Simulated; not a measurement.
This script makes an atomisation energy of CH₈BNSi, SMILES BN(C)[SiH3] with the DFT code, driven from Python.

Contents of `ch8bnsi.xyz`:
```text
12

B     0.89550    0.94060    0.92890
N     0.20310   -0.34050    0.49350
C    -1.28280   -0.25510    0.62890
Si    0.69970   -0.60790   -1.23700
H     1.63190    0.99420    1.78340
H     0.54690    2.01610    0.38590
H    -1.49130   -0.08280    1.71260
H    -1.64890    0.57750    0.01660
H    -1.71160   -1.20430    0.38720
H     0.03240   -1.88470   -1.65910
H     2.07680   -0.69710   -1.36180
H     0.12520    0.48880   -2.04530
```

Script `ch8bnsi_tae.py`:
```python
"""Atomisation energy of CH8BNSi at the given geometry."""

from collections import Counter

import dft as az


def total_energy(molecule, charge=0, unpaired=0):
    calc = (
        molecule.calculation()
        .basis(gaussian="def2-TZVPP")
        .functional("cam_b3lyp")
    )
    if charge:
        calc = calc.charge(charge)
    if unpaired:
        calc = calc.spin("collinear", total=unpaired)
    return calc.run().report["free_energy_ev"]


def main() -> None:
    system = az.Crystal.molecule_from_extxyz("ch8bnsi.xyz")

    # unpaired electrons of the ground-state atoms
    unpaired = {"B": 1, "N": 3, "C": 2, "Si": 2, "H": 1}
    counts = Counter(site.symbol for site in system.cartesian_sites)
    atom_energy = {s: total_energy(az.Crystal.molecule().atom(s, (0, 0, 0)), 0, unpaired[s]) for s in counts}
    whole = total_energy(system, 0, 0)
    for s, e in atom_energy.items():
        print(f"{s:2s} x{counts[s]}  {e:14.5f} eV")
    print(f"CH8BNSi: {whole:.5f} eV")
    split = sum(counts[s] * e for s, e in atom_energy.items()) - whole
    print(f"atomisation energy (no zero-point term): {96.485332 * split:.1f} kJ/mol, {split / sum(counts.values()):.3f} eV an atom")


if __name__ == "__main__":
    main()
```

What does it cost to take this molecule apart into atoms?

4070.9 kJ/mol from the electronic energies, without the zero-point term.

What the script printed:

```console
$ python ch8bnsi_tae.py
B  x1      -670.50693 eV
N  x1     -1485.26905 eV
C  x1     -1029.59771 eV
Si x1     -7874.34661 eV
H  x8       -13.57334 eV
CH8BNSi: -11210.49914 eV
atomisation energy (no zero-point term): 4070.9 kJ/mol, 3.516 eV an atom
```

Total energies depend on the basis set; only differences at equal settings carry meaning. The geometry is a force-field or estimated start, not a minimum of this method, and the basis set is short of its limit. All parts are taken at fixed geometry, without zero-point energy. Timing: 11 s on 1 thread of Arm Neoverse V1, with other jobs on the host, peak memory 0.57 GiB.

(Lines on the test bed's own set-up are left out of the output.)
